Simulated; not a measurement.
# SrMnO3: the cost of one run

All numbers below are computed with an electronic-structure code (DFT, r2SCAN, with U_eff = 2.31 eV on Mn d, collinear spin, plane waves, PAW).

### Step 1. The structure

The structure is cubic, space group Pm-3m (No. 221). Conventional cell: a = 3.819 Å, b = 3.819 Å, c = 3.819 Å, α = 90.00°, β = 90.00°, γ = 90.00°. Mn (site symmetry m-3m) is surrounded by 6 O at 1.91 Å. O (site symmetry 4/mmm) is surrounded by 2 Mn at 1.91 Å and 4 Sr at 2.70 Å. Sr (site symmetry m-3m) is surrounded by 12 O at 2.70 Å.

In its conventional cell, by symmetry (the run takes the cell typed in the input):

```cif
data_structure
_symmetry_space_group_name_H-M 'Pm-3m'
_symmetry_Int_Tables_number 221
_cell_length_a 3.8193
_cell_length_b 3.8193
_cell_length_c 3.8193
_cell_angle_alpha 90.000
_cell_angle_beta 90.000
_cell_angle_gamma 90.000
_cell_volume 55.71
loop_
_atom_site_label
_atom_site_type_symbol
_atom_site_symmetry_multiplicity
_atom_site_Wyckoff_symbol
_atom_site_fract_x
_atom_site_fract_y
_atom_site_fract_z
_atom_site_occupancy
Mn1 Mn 1 a 0.00000 0.00000 0.00000 1
O1 O 3 d 0.50000 0.00000 0.00000 1
Sr1 Sr 1 b 0.50000 0.50000 0.50000 1
```

It starts from an earlier solution of the starting cell (checkpoint.read).

### Step 2. The walk to rest

input.yaml reads:

```yaml
crystal:
  lattice:
    - [0.0, 3.81926236, 3.81926236]
    - [3.81926236, 0.0, 3.81926236]
    - [3.81926236, 3.81926236, 0.0]
  atoms:
    - { symbol: Mn, position: [0.0, 0.0, 0.0], spin: 3.0 }
    - { symbol: Mn, position: [0.5, 0.5, 0.5], spin: -3.0 }
    - { symbol: O, position: [0.75, 0.25, 0.25] }
    - { symbol: O, position: [0.25, 0.75, 0.75] }
    - { symbol: O, position: [0.25, 0.75, 0.25] }
    - { symbol: O, position: [0.75, 0.25, 0.75] }
    - { symbol: O, position: [0.25, 0.25, 0.75] }
    - { symbol: O, position: [0.75, 0.75, 0.25] }
    - { symbol: Sr, position: [0.25, 0.25, 0.25] }
    - { symbol: Sr, position: [0.75, 0.75, 0.75] }
kpoints:
  mp_grid: { grid: [5, 5, 5], shift: [0, 0, 0] }
magnetization:
  spin_polarized: true
scf:
  occupations: { method: gaussian, width: 0.0871 }
  lower_state_search: "off"
hamiltonian:
  pseudopotentials: { kind: paw }
  xc: r2scan
  hubbard:
    projectors: all-electron-ortho-atomic
    sites: [{ species: Mn, l: d, u_eff: 2.31 }]
basis:
  ecutwfc: 500
  fft_grid_basis: typed
relax:
  max_steps: 40
  cell: { p_target: 0.0 }
output:
  forces: true
  stress: true
  eigenvalues: true
  bader: true
  populations: true
  elf: true
  write_potential: true
  volumetric_format: npy
  dos:
    e_range: [-12, 8]
    de: 0.05
    projected: { site_lists: { Mn: [Mn], O: [O], Sr: [Sr] } }
  write_density: true
checkpoint:
  read: saved_state
```

Command:

```console
dft run input.yaml --threads 2 --pin off --max-ram 4096MiB --backend cpu --events-out ev --progress --plain --runs-dir out
```

Q: Estimate wall time and peak memory on 2 threads of an Arm CPU, shared host.

About 2.5 min, with a peak of 0.85 GiB.
